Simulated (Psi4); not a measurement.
# ZrCl4 (zirconium tetrachloride): wB97X-V/def2-SVP (core potential)

Aim: the energy change on altering one bond length of ZrCl4 (zirconium tetrachloride) at wB97X-V/def2-SVP (core potential), from 2 runs. 

The results are computed with Psi4 1.11.

12 further runs of the same task are left out: 11 that didn't finish, 1 set aside as unsound or not needed.

## (1) The molecule

ZrCl4: 5 atoms, total charge 0, spin state singlet. As SMILES, `Cl[Zr](Cl)(Cl)Cl`. The coordinates come from a PBE0-D4/def2-TZVP relaxation.

Bond lengths: Cl1–Zr2 2.316 Å, Zr2–Cl3 2.316 Å, Zr2–Cl4 2.316 Å, Zr2–Cl5 2.316 Å. Angles: Cl1–Zr2–Cl3 109.5°, Cl1–Zr2–Cl4 109.5°, Cl1–Zr2–Cl5 109.5°, Cl3–Zr2–Cl4 109.5°, Cl3–Zr2–Cl5 109.5°, Cl4–Zr2–Cl5 109.5°.

## (2) A single-point energy at wB97X-V/def2-SVP (core potential)

Input file cl4zr.xyz:

```xyz
5
Cl4Zr
Cl    -0.109970    -0.230800     2.301810
Zr     0.000020     0.000000    -0.000020
Cl     1.545400    -1.499220    -0.853260
Cl    -2.081750    -0.430080    -0.919260
Cl     0.646280     2.160110    -0.529270
```

Input file calc.py:

```python
import psi4

psi4.set_memory('2200 MB')
psi4.set_num_threads(1)
psi4.core.set_output_file('output.dat', False)

with open('cl4zr.xyz') as f:
    atoms = ''.join(f.readlines()[2:])
molecule = psi4.geometry('0 1\n' + atoms + 'symmetry c1\nno_reorient\nno_com')

psi4.set_options({
    'puream': True,
    'e_convergence': 1e-09,
    'd_convergence': 1e-08,
    'scf_type': 'pk',
    'dft_radial_points': 99,
    'dft_spherical_points': 590,
})

e = psi4.energy("wb97x-v/def2-SVP", molecule=molecule)
print(f'total energy {e:.8f} hartree = {e * 27.211386:.5f} eV')
```

Command:

```sh
$ python calc.py
```

output.dat:

```text
[...]
    !!!  WARNING: ECP capability is in beta. Please check occupations closely.  !!!
[...]
  Running in c1 symmetry.
[...]
  Nuclear repulsion =  429.068127939897408
[...]
  Multiplicity = 1
[...]
  Nalpha       = 40
  Nbeta        = 40
[...]
    Number of basis functions: 103
[...]
 WARNING: Atomic UHF is not converging! Try casting from a smaller basis or call Rob at CCMST.
   -------------------------
[...]
   @RKS iter   1: -1887.13130163968503   -7.03929e-01   4.68531e-03 ADIIS/DIIS
[...]
   @RKS iter  12: -1887.29493056700881   -1.11413e-11   5.30461e-09 DIIS
[...]
    Orbital Energies [Eh]
    ---------------------
    Doubly Occupied:
       1A   -101.513435     2A   -101.513390     3A   -101.513389
       4A   -101.513385     5A     -9.578998     6A     -9.578976
       7A     -9.578975     8A     -9.578971     9A     -7.335842
      10A     -7.335823    11A     -7.335822    12A     -7.335818
      13A     -7.333390    14A     -7.333390    15A     -7.333376
      16A     -7.333375    17A     -7.333374    18A     -7.333363
      19A     -7.333360    20A     -7.333359    21A     -2.357173
      22A     -1.483613    23A     -1.483612    24A     -1.483611
      25A     -0.962657    26A     -0.949763    27A     -0.949763
      28A     -0.949759    29A     -0.510805    30A     -0.505349
      31A     -0.505348    32A     -0.505345    33A     -0.491499
      34A     -0.491496    35A     -0.469027    36A     -0.469027
[...]
  @RKS Final Energy: -1887.29493056700881
   => Energetics <=
    Nuclear Repulsion Energy =            429.0681279398974084
    One-Electron Energy =               -3474.8449942967758943
    Two-Electron Energy =                1247.2146513514196613
    DFT Exchange-Correlation Energy =     -89.0545980039899945
    Empirical Dispersion Energy =           0.0000000000000000
    VV10 Nonlocal Energy =                  0.3218824424399160
    Total Energy =                      -1887.2949305670088052
[...]
 Multipole Moments:
 ------------------------------------------------------------------------------------
     Multipole            Electronic (a.u.)      Nuclear  (a.u.)        Total (a.u.)
 ------------------------------------------------------------------------------------
 L = 1.  Multiply by 2.5417464519 to convert [e a0] to [Debye]
 Dipole X            :          0.0008730           -0.0008315            0.0000415
 Dipole Y            :         -0.0003935            0.0003213           -0.0000722
 Dipole Z            :         -0.0002182            0.0001890           -0.0000292
 Magnitude           :                                                    0.0000883
[...]
```

Standard output:

```text
total energy -1887.29493057 hartree = -51355.91085 eV
```

It took 80 s on 1 thread of Intel Xeon Platinum 8259CL at 2.50GHz (Skylake/Cascade Lake), shared host; peak memory 1.1 GiB.

## (3) The distorted shape, same level

Input file cl4zr.in:

```
memory 2200 MB

molecule m {
  0 1
  Cl
  Zr 1 2.315985
  Cl 2 2.316005 1 109.47151
  Cl 2 2.6634 1 109.4687 3 119.99965
  Cl 2 2.315995 1 109.47057 3 -120.00302
  symmetry c1
}

set {
  puream               true
  e_convergence        1e-09
  d_convergence        1e-08
  scf_type             pk
  dft_radial_points    99
  dft_spherical_points 590
}

energy("wb97x-v/def2-SVP")
```

Command:

```sh
$ psi4 -n 1 cl4zr.in cl4zr.out
```

cl4zr.out:

```text
[...]
    !!!  WARNING: ECP capability is in beta. Please check occupations closely.  !!!
[...]
  Running in c1 symmetry.
[...]
  Nuclear repulsion =  414.386551349843160
[...]
  Multiplicity = 1
[...]
  Nalpha       = 40
  Nbeta        = 40
[...]
    Number of basis functions: 103
[...]
   @RKS iter   1: -1887.10214135235015   -7.00515e-01   4.62952e-03 DIIS/ADIIS
[...]
   @RKS iter  13: -1887.27169417430036   -2.95586e-12   6.42887e-09 DIIS
[...]
    Orbital Energies [Eh]
    ---------------------
    Doubly Occupied:
       1A   -101.528051     2A   -101.528019     3A   -101.528012
       4A   -101.478106     5A     -9.593456     6A     -9.593441
       7A     -9.593435     8A     -9.538990     9A     -7.350338
      10A     -7.350326    11A     -7.350318    12A     -7.347917
      13A     -7.347915    14A     -7.347909    15A     -7.347744
      16A     -7.347740    17A     -7.347723    18A     -7.297281
      19A     -7.293284    20A     -7.293284    21A     -2.381480
      22A     -1.506679    23A     -1.506679    24A     -1.499619
      25A     -0.972961    26A     -0.963207    27A     -0.963204
      28A     -0.904077    29A     -0.522771    30A     -0.518048
      31A     -0.518046    32A     -0.497376    33A     -0.497375
      34A     -0.487511    35A     -0.470224    36A     -0.470224
[...]
  @RKS Final Energy: -1887.27169417430036
   => Energetics <=
    Nuclear Repulsion Energy =            414.3865513498431596
    One-Electron Energy =               -3445.3343284003990448
    Two-Electron Energy =                1232.3505490029501743
    DFT Exchange-Correlation Energy =     -88.9974972003428491
    Empirical Dispersion Energy =           0.0000000000000000
    VV10 Nonlocal Energy =                  0.3230310736483493
    Total Energy =                      -1887.2716941743003645
[...]
 Multipole Moments:
 ------------------------------------------------------------------------------------
     Multipole            Electronic (a.u.)      Nuclear  (a.u.)        Total (a.u.)
 ------------------------------------------------------------------------------------
 L = 1.  Multiply by 2.5417464519 to convert [e a0] to [Debye]
 Dipole X            :         -3.2437658            2.5873306           -0.6564352
 Dipole Y            :         -1.8732748            1.4942699           -0.3790049
 Dipole Z            :         -1.3227371            1.0549216           -0.2678156
 Magnitude           :                                                    0.8039136
[...]
```

Run time: 88 s. Hardware: 1 thread of Intel Xeon Platinum 8259CL at 2.50GHz (Skylake/Cascade Lake), shared host; peak memory 1.1 GiB.

## (4) What came out

At wB97X-V/def2-SVP (core potential):

| quantity | value |
| --- | --- |
| first shape: total energy | -1887.29493 Eh |
| first shape: dipole moment | 0.00 D |
| first shape: HOMO energy | -12.09 eV |
| first shape: LUMO energy | -0.50 eV |
| first shape: HOMO–LUMO gap | 11.59 eV |
| distorted shape: total energy | -1887.27169 Eh |
| distorted shape: dipole moment | 2.04 D |
| distorted shape: HOMO energy | -11.24 eV |
| distorted shape: LUMO energy | -1.07 eV |
| distorted shape: HOMO–LUMO gap | 10.17 eV |
| energy change with the Zr2–Cl4 bond stretched from 2.316 to 2.663 Å | 0.632 eV |

What this shows: With the Zr2–Cl4 bond stretched from 2.316 to 2.663 Å the energy rises by 0.63 eV (61.0 kJ/mol). The first shape isn't relaxed at this level, so the change isn't measured from a minimum.
